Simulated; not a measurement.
**MnSnF6: from the start to rest**

Method: DFT, r2SCAN, with U_eff = 5.94 eV on Mn d, collinear spin, plane waves, PAW.

**1. The cell**

Symmetry: R-3, No. 148, trigonal system. Conventional cell: a = 5.453 Å, b = 5.453 Å, c = 14.249 Å, α = 90.00°, β = 90.00°, γ = 120.00°. Sn (site symmetry -3) has 6 F at 2.07 Å as nearest neighbours. Around Mn (site symmetry -3) lie 6 F at 2.46 Å. F (site symmetry 1) has 1 Sn at 2.07 Å and 1 Mn at 2.46 Å as nearest neighbours.

Its coordinates follow in the input file.

It starts from an earlier solution of the starting cell (checkpoint.read).

**2. The walk to rest**

input.yaml reads:

```yaml
crystal:
  lattice:
    - [2.72666204, 1.57423656, 4.74973439]
    - [-2.72666204, 1.57423656, 4.74973439]
    - [0.0, -3.14847313, 4.74973439]
  atoms:
    - { symbol: Sn, position: [0.0, 0.0, 0.0] }
    - { symbol: Mn, position: [0.5, 0.5, 0.5] }
    - { symbol: F, position: [0.421, 0.809, 0.019] }
    - { symbol: F, position: [0.019, 0.421, 0.809] }
    - { symbol: F, position: [0.809, 0.019, 0.421] }
    - { symbol: F, position: [0.579, 0.191, 0.981] }
    - { symbol: F, position: [0.981, 0.579, 0.191] }
    - { symbol: F, position: [0.191, 0.981, 0.579] }
kpoints:
  mp_grid: { grid: [4, 4, 4], shift: [0, 0, 0] }
magnetization:
  spin_polarized: true
scf:
  occupations: { method: cold, width: 0.0111 }
  lower_state_search: "off"
hamiltonian:
  pseudopotentials: { kind: paw }
  xc: r2scan
  hubbard:
    projectors: all-electron-ortho-atomic
    sites: [{ species: Mn, l: d, u_eff: 5.94 }]
basis:
  ecutwfc: 500
  fft_grid_basis: typed
relax:
  max_steps: 60
  cell: { p_target: 0.0 }
output:
  forces: true
  stress: true
  eigenvalues: true
  bader: true
  populations: true
  elf: true
  write_potential: true
  volumetric_format: npy
  dos:
    e_range: [-12, 8]
    de: 0.05
    projected: { site_lists: { F: [F], Mn: [Mn], Sn: [Sn] } }
  write_density: true
checkpoint:
  read: saved_state
```

Started as:

```console
dft run input.yaml --threads 2 --pin off --max-ram 4096MiB --backend cpu --events-out ev --progress --plain --runs-dir out
```

Q: Estimate wall time and peak memory on 2 threads of Intel Xeon 6975P-C (Granite Rapids), shared host.

About 1.7 min, with a peak of 1.1 GiB.
